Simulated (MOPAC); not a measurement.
**CH3BFNO at PM6**

Aim: the vertical ionisation energy of CH3BFNO at PM6, from 2 runs. 

Program for the calculation: MOPAC 23.2.5.

12 further runs of the same task are left out: 12 set aside as unsound or not needed.

## (1) The molecule

CH3BFNO: 8 atoms, total charge 0, spin state singlet. The shape was relaxed beforehand at PM6.

Bond lengths: N1–C2 1.334 Å, C2–F3 1.318 Å, C2–B4 1.808 Å, B4–O5 1.230 Å, N1–H6 1.028 Å, N1–H7 1.012 Å, B4–H8 1.172 Å. Angles: N1–C2–F3 113.5°, N1–C2–B4 120.4°, F3–C2–B4 126.1°, C2–B4–O5 105.4°, C2–N1–H6 118.0°, C2–N1–H7 127.3°, C2–B4–H8 105.4°, O5–B4–H8 149.1°, H6–N1–H7 114.6°.

## (2) The harmonic vibrations at PM6

Input file calc.mop:

```
PM6 THERMO FORCE AUX(PRECISION=6) THREADS=1
PM6 frequencies

N     -0.247807 1     1.207464 1    -0.061592 1
C     -0.059082 1     0.003929 1    -0.604188 1
F     -0.599084 1    -0.125107 1    -1.799524 1
B      0.863655 1    -1.267080 1     0.290832 1
O      1.190757 1    -0.744842 1     1.355674 1
H      0.145151 1     1.383860 1     0.871667 1
H     -0.743798 1     1.991532 1    -0.465369 1
H      0.870373 1    -2.203193 1    -0.414996 1
```

Launch:

```
$ mopac calc.mop
```

calc.out:

```text
MOPAC v23.2.5
PM6 CALCULATION RESULTS
[...]
           Empirical Formula: C H3 N O F B  =     8 atoms
      MOLECULAR POINT GROUP   :   Cs
[...]
 DIPOLE           X         Y         Z       TOTAL
 POINT-CHG.    -1.132     2.813    -0.001     3.032
 HYBRID        -1.729     1.195     0.000     2.102
 SUM           -2.861     4.008    -0.001     4.924
          GRADIENT NORM =   0.01779
[...]
          ZERO POINT ENERGY      29.273 KCAL/MOL
[...]
 FREQUENCY            62.05         B 4 -- O 5         +52.2% (507.7%)      0.0%
[...]
 FREQUENCY           153.33         N 1 -- H 6         +26.7% (370.4%)     37.3%
[...]
 FREQUENCY          1662.82         B 4 -- O 5         +57.4% (100.8%)    100.0%
[...]
 FREQUENCY          2732.86         N 1 -- H 6         +98.4% ( 99.9%)     99.5%
[...]
 FREQUENCY          2781.43         N 1 -- H 7         +98.4% ( 99.9%)     99.9%
[...]
 FREQUENCY          2938.39         B 4 -- H 8         +94.0% ( 99.8%)     99.9%
[...]
   TEMP. (K)   PARTITION FUNCTION   H.O.F.    ENTHALPY  HEAT CAPACITY ENTROPY
                                   KCAL/MOL   CAL/MOLE    CAL/K/MOL  CAL/K/MOL
 298.00  VIB.     0.1800D+02                  1997.7894    13.1814    12.4479
         ROT.     0.8653D+05                   888.2803     2.9808    25.5718
         INT.     0.1558D+07                  2886.0697    16.1622    38.0197
         TRA.     0.6260D+27                  1480.4672     4.9680    38.8522
         TOT.                      -92.286    4366.5369    21.1302    76.8719
 200.00  VIB.     0.5927D+01                   897.7006     9.1687     8.0246
         ROT.     0.4758D+05                   596.1613     2.9808    24.3832
[...]
           FORCE CONSTANT IN CARTESIAN COORDINATES (Millidynes/A)
    ATOM   CHEMICAL       X               Y               Z
   NUMBER   SYMBOL  FORCE CONSTANT  FORCE CONSTANT  FORCE CONSTANT
      1       N       11.890154        7.491824        1.204067
      2       C       10.150225        7.872920        0.876410
      3       F        2.038447        5.821555        0.215987
      4       B       10.616543        5.728789        1.403288
      5       O        5.652363        6.367607        0.240478
      6       H        1.898404        3.242257        0.289910
      7       H        2.282789        2.995448        0.249944
      8       H        4.382305        0.703650        0.229360
[...]
 * JOB ENDED NORMALLY *
[...]
```

It took 0.14 s on 1 thread of Arm Neoverse N1, shared host.

## (3) The doublet cation: a single-point energy at PM6

Input file run.mop:

```
PM6 UHF 1SCF DOUBLET DISP CHARGE=1 AUX(PRECISION=6) T=10M THREADS=1
PM6 energy

N     -0.247807 +1     1.207464 +1    -0.061592 +1
C     -0.059082 +1     0.003929 +1    -0.604188 +1
F     -0.599084 +1    -0.125107 +1    -1.799524 +1
B      0.863655 +1    -1.267080 +1     0.290832 +1
O      1.190757 +1    -0.744842 +1     1.355674 +1
H      0.145151 +1     1.383860 +1     0.871667 +1
H     -0.743798 +1     1.991532 +1    -0.465369 +1
H      0.870373 +1    -2.203193 +1    -0.414996 +1
```

Launch:

```
$ mopac run.mop
```

run.out, shortened:

```text
MOPAC v23.2.5
PM6 CALCULATION RESULTS
[...]
           Empirical Formula: C H3 N O F B  =     8 atoms
      MOLECULAR POINT GROUP   :   Cs
[...]
     SCF FIELD WAS ACHIEVED
[...]
                              SUM =        127.43777 KCAL/MOL = FINAL HEAT OF FORMATION
          TOTAL ENERGY            =      -1151.56424 EV
          ELECTRONIC ENERGY       =      -3033.19553 EV
          CORE-CORE REPULSION     =       1881.63128 EV
          COSMO AREA              =        105.28 SQUARE ANGSTROMS
          COSMO VOLUME            =         89.00 CUBIC ANGSTROMS
          IONIZATION POTENTIAL    =         17.668540 EV
          ALPHA SOMO LUMO (EV)    =        -17.669 -6.703
          BETA  SOMO LUMO (EV)    =        -18.492 -9.016
          NO. OF ALPHA ELECTRONS  =         14
          NO. OF BETA  ELECTRONS  =         13
          MOLECULAR WEIGHT        =         74.8492         POINT GROUP:  Cs
[...]
              NET ATOMIC CHARGES AND DIPOLE CONTRIBUTIONS
  ATOM NO.   TYPE          CHARGE      No. of ELECS.   s-Pop       p-Pop
    1          N          -0.237565        5.2376     1.44016     3.79741
    2          C           0.313480        3.6865     1.30338     2.38314
    3          F          -0.031008        7.0310     1.97052     5.06049
    4          B           0.273212        2.7268     1.03768     1.68911
    5          O          -0.140049        6.1400     1.81801     4.32204
    6          H           0.308760        0.6912     0.69124
    7          H           0.309704        0.6903     0.69030
    8          H           0.203466        0.7965     0.79653
 DIPOLE           X         Y         Z       TOTAL
 POINT-CHG.    -0.266     0.979     0.215     1.037
 HYBRID        -0.436     1.205     0.042     1.282
 SUM           -0.702     2.184     0.257     2.308
[...]
                    (S**2)  =    0.790765
[...]
 * JOB ENDED NORMALLY *
[...]
```

Wall time 0.04 s (1 thread of Arm Neoverse N1, shared host).

## (4) Summary of results

Level: PM6.

```
                                          quantity           value
                     run 2, PM6: heat of formation  -92.3 kcal/mol
            run 2, PM6: lowest harmonic wavenumber         62 cm⁻¹
           run 2, PM6: highest harmonic wavenumber       2938 cm⁻¹
                     run 2, PM6: zero-point energy    122.5 kJ/mol
                      doublet cation: total energy    -42.31921 Eh
        doublet cation: HOMO energy (over α and β)       -17.67 eV
        doublet cation: LUMO energy (over α and β)        -9.02 eV
                 doublet cation: heat of formation  127.4 kcal/mol
                              doublet cation: ⟨S²⟩           0.791
vertical ionisation energy (to the doublet cation)        9.528 eV
```

What this shows: The vertical ionisation energy comes to 9.53 eV (220 kcal/mol). All 18 modes (run 2, PM6) are real, so the shape is a minimum at this level.
